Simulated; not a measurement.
# AsBH8OSi: ladder of methods at one geometry from a Python script

How do the methods compare on AsBH8OSi, in result and in cost? The task is a ladder of methods at one geometry, for AsBH8OSi.

All numbers are computed with the Python package of the program. The levels of theory stand in the script.

### 1 Starting point

Bond lengths: Si1–O2 1.726 Å, O2–B3 1.480 Å, B3–As4 2.048 Å, Si1–H5 1.470 Å, Si1–H6 1.472 Å, Si1–H7 1.472 Å, B3–H8 1.195 Å, B3–H9 1.195 Å, As4–H10 1.564 Å, As4–H11 1.564 Å, As4–H12 1.564 Å. Angles (14 of 19 angles, heavy atoms first): Si1–O2–B3 108.0°, O2–B3–As4 108.8°, O2–Si1–H5 109.1°, O2–Si1–H6 110.2°, O2–Si1–H7 110.2°, O2–B3–H8 111.1°, O2–B3–H9 111.1°, As4–B3–H8 107.7°, As4–B3–H9 107.7°, B3–As4–H10 100.8°, B3–As4–H11 100.8°, B3–As4–H12 100.8°, H5–Si1–H6 108.7°, H5–Si1–H7 108.7°.

No structure file is read: the coordinates are typed or built in the script.

### 2 The script

Input file asbh8osi.py:

```python
"""AsBH8OSi at several levels of theory."""

from pathlib import Path
import warnings

import dft as az
import numpy as np


def main() -> None:
    warnings.simplefilter("ignore", az.DeckWarning)

    geometry_ang = [
        ("Si", (-2.1292, 0.4938, -0.1583)),
        ("O", (-0.4979, 0.7422, 0.3494)),
        ("B", (0.3177, -0.3804, -0.1655)),
        ("As", (2.2596, -0.1086, 0.4241)),
        ("H", (-2.9627, 1.5973, 0.341)),
        ("H", (-2.6433, -0.7722, 0.3886)),
        ("H", (-2.205, 0.4713, -1.6279)),
        ("H", (0.3011, -0.411, -1.3601)),
        ("H", (-0.0558, -1.4236, 0.2821)),
        ("H", (2.0971, -0.1062, 1.9793)),
        ("H", (2.9374, -1.369, -0.2057)),
        ("H", (2.581, 1.2666, -0.247)),
    ]
    system = az.Crystal.molecule()
    for symbol, xyz in geometry_ang:
        system = system.atom(symbol, xyz)

    base = system.calculation().basis(gaussian="def2-SVP")

    print("functional    E (Ha)        dipole (D)   HOMO (eV)  LUMO (eV)")
    for name in ["cam_b3lyp", "b3lyp", "pbe0", "revpbe"]:
        data = base.functional(name).forces().orbitals().run(threads=1, pin="off", runs_dir="runs").report
        lines = Path(data["orbitals_path"]).read_text().splitlines()
        field_of = lambda key: [line.split("=")[1].strip() for line in lines if line.startswith(key)]
        orbitals = [(27.211386 * float(e), s, float(n)) for e, s, n in zip(field_of("Ene="), field_of("Spin="), field_of("Occup="))]
        homo = max(e for e, _, n in orbitals if n > 0.5)
        lumo = min(e for e, _, n in orbitals if n < 0.5)
        dipole = 4.803205 * np.linalg.norm(data["charge_distribution"]["dipole_moment_e_ang"])
        print(f"{name:10s} {data['free_energy_ev'] / 27.211386246:14.6f} {dipole:9.3f} {homo:11.3f} {lumo:10.3f}")


if __name__ == "__main__":
    main()
```

### 3 The calls as engine input

The package turns the script's settings into the engine's input (first run):

```yaml
crystal:
  periodic: [false, false, false]
  atoms:
    - { symbol: Si, position_ang: [-2.1292, 0.4938, -0.1583] }
    - { symbol: O, position_ang: [-0.4979, 0.7422, 0.3494] }
    - { symbol: B, position_ang: [0.3177, -0.3804, -0.1655] }
    - { symbol: As, position_ang: [2.2596, -0.1086, 0.4241] }
    - { symbol: H, position_ang: [-2.9627, 1.5973, 0.341] }
    - { symbol: H, position_ang: [-2.6433, -0.7722, 0.3886] }
    - { symbol: H, position_ang: [-2.205, 0.4713, -1.6279] }
    - { symbol: H, position_ang: [0.3011, -0.411, -1.3601] }
    - { symbol: H, position_ang: [-0.0558, -1.4236, 0.2821] }
    - { symbol: H, position_ang: [2.0971, -0.1062, 1.9793] }
    - { symbol: H, position_ang: [2.9374, -1.369, -0.2057] }
    - { symbol: H, position_ang: [2.581, 1.2666, -0.247] }
basis:
  gaussian:
    orbitals: def2-SVP
hamiltonian:
  xc: cam_b3lyp
output:
  orbitals: {}
  forces: true
```

### 4 The run

Run with:

```
$ python asbh8osi.py
```

Standard output:

```text
functional    E (Ha)        dipole (D)   HOMO (eV)  LUMO (eV)
cam_b3lyp    -2629.861899     5.485      -7.889     -0.719
b3lyp        -2629.856978     5.397      -6.273     -2.117
pbe0         -2629.267604     5.409      -6.529     -1.801
revpbe       -2629.509784     5.320      -5.035     -2.708
```

Run time: 30 s. Hardware: 1 thread of Arm Neoverse V1, shared host; peak memory 0.38 GiB.

### 5 Inputs of later runs

The engine's inputs for the other runs:

Run 2, against run 1:

```diff
@@ -20 +20 @@
-  xc: cam_b3lyp
+  xc: b3lyp
```

Run 3, against run 1:

```diff
@@ -20 +20 @@
-  xc: cam_b3lyp
+  xc: pbe0
```

Run 4, against run 1:

```diff
@@ -20 +20 @@
-  xc: cam_b3lyp
+  xc: revpbe
```

Lines on the test bed's own set-up are left out of the output.

### 6 The runs side by side

From the records of these 4 runs:

| run | functional | energy (eV) | SCF cycles | CPU time (s) |
| --- | --- | --- | --- | --- |
| 1 | cam_b3lyp | -71562.1879 | 17 | 8.9 |
| 2 | b3lyp | -71562.0540 | 18 | 7.8 |
| 3 | pbe0 | -71546.0163 | 18 | 7.5 |
| 4 | revpbe | -71552.6064 | 18 | 5.1 |

Totals under unlike functionals or potentials can't be compared directly.

The fields below are those of run 1.

### 7 Pictures from the orbitals

Orbitals, density, ELF and potential are computed afterwards from the orbital file.

Frontier orbitals at CAM-B3LYP/def2-SVP, with the share of their density that lies nearest to each atom:

| orbital | energy (eV) | lies on |
| --- | --- | --- |
| HOMO | -7.89 | O2 52 %; H8, H9 about 17 % each; B3 6 % |
| LUMO | -0.72 | As4 26 %; H10, H11, H12 about 24 % each |

ELF in a plane through or near 6 of the atoms.

Ten even steps from '0' (0.00) to '9' (1.00):
```
0000000000000000000000000000
0000000000000000000000000000
0000000000000000000023100000
0000000000000000000378630000
0000000000000122100699994000
0000122221000466400899998100
0001235533101688732899999200
0001355311421774761499997100
0002454253452776652249984000
0002464456583687737714320000
0002687232774524413401000000
0005999955732312012331000000
0016999974322342013431000000
0007999981014442001110000000
0003999950002210000000000000
0000378610000000000000000000
0000000000000000000000000000
0000000000000000000000000000
0000000000000000000000000000
0000000000000000000000000000
```
The map spans 11.4 Å across and 7.9 Å up, centred on the molecule. Atoms in the plane (x, y in Å): Si1 (2.2, 0.2), O2 (0.6, 0.8), B3 (-0.4, -0.4), As4 (-2.3, 0.3), H5 (3.1, 1.3), H11 (-3.1, -1.1).

On the surface of density 0.002 e/bohr³ the electrostatic potential runs from -1.61 V near O2 to 1.87 V near H11.

### 8 Results

| quantity | value |
| --- | --- |
| runs compared | 4 |
| HOMO-LUMO gap of the mean field (CAM-B3LYP/def2-SVP) | 7.17 eV |

All 4 runs converged (17 to 18 cycles). What to keep in mind:
- The geometry is a force-field or estimated start, not a minimum of this method, and the basis set is short of its limit. A lower total doesn't mark the better method: functionals have no common bound, and MP2 and coupled cluster aren't variational.
- b3lyp holds the VWN-RPA fit, as in Gaussian; the form of ORCA and Turbomole is b3lyp5.
- Levels such as HOMO and LUMO are orbital energies: with these approximate functionals they aren't the ionisation energy and electron affinity, and their gap isn't the fundamental gap.
